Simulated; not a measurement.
# Zr2S2N: the cost of one run

Computed with an electronic-structure code (DFT PBE+D3(BJ), scalar-relativistic, plane waves, PAW, unless a step's input says otherwise).

19 further runs of the same task are left out: 1 that didn't finish, 18 set aside as unsound or not needed.

**1. Starting point**

It takes space group P-3m1 (No. 164, trigonal). The conventional cell has a = 3.238 Å, b = 3.238 Å, c = 36.587 Å, α = 90.00°, β = 90.00°, γ = 120.00°. Zr (site symmetry 3m) is surrounded by 3 N at 2.30 Å and 3 S at 2.49 Å. Around N (site symmetry -3m) lie 6 Zr at 2.30 Å. S (site symmetry 3m) is surrounded by 3 Zr at 2.49 Å.

Coordinates:

```xyz
5
Lattice="3.2380 0.0000 0.0000 -1.6190 2.8042 0.0000 0.0000 0.0000 36.5873" Properties=species:S:1:pos:R:3 pbc="T T T"
Zr    0.0000    1.8695   18.3419
Zr    1.6190    0.9347   15.6581
N     0.0000    0.0000   17.0000
S     1.6190    0.9347   19.9860
S     0.0000    1.8695   14.0140
```

This is the geometry of the first run shown, built on a cell relaxed beforehand with the same method.

**2. The scan**

Atoms count from 1 in the order of the input.

The lattice constant and the thickness of a sheet are varied, nothing relaxed.

First coordinate, lattice constant a of the sheet (both vectors scaled alike): 7 values from 3.238 to 3.579 Å. Second coordinate, thickness: height of S4 above S5, all heights scaled alike: 7 values from 5.352 to 6.096 Å.

Nothing else is relaxed. Points are written as (first, second).

**3. The run at (3.238 Å, 5.972 Å)**

Along c the cell is not periodic, so the sheet has no images above or below.

File input.yaml:

```yaml
crystal:
  lattice:
    - [3.238, 0.0, 0.0]
    - [-1.619, 2.8041902575, 0.0]
    - [0.0, 0.0, 36.587328396]
  atoms:
    - { symbol: Zr, position: [0.3333333333, 0.6666666667, 0.5013195878] }
    - { symbol: Zr, position: [0.6666666667, 0.3333333333, 0.4279638962] }
    - { symbol: "N", position: [0.0, 0.0, 0.464641742] }
    - { symbol: S, position: [0.6666666667, 0.3333333333, 0.5462546974] }
    - { symbol: S, position: [0.3333333333, 0.6666666667, 0.3830287866] }
  periodic: [true, true, false]
basis:
  ecutwfc: 420
kpoints:
  mp_grid: { grid: [12, 12, 1] }
hamiltonian:
  xc: pbe
  dispersion: d3bj
scf:
  occupations: { method: gaussian, width: 0.1 }
output:
  forces: true
  stress: true
  eigenvalues: true
```

Command:

```
$ dft run input.yaml --threads 1 --pin off --max-ram 3072MiB --backend cpu --events-out ev --progress --plain --runs-dir out
```

Q: Estimate wall time and peak memory on 1 thread of Arm Neoverse V1, shared host.

About 12 s, with a peak of 0.55 GiB.
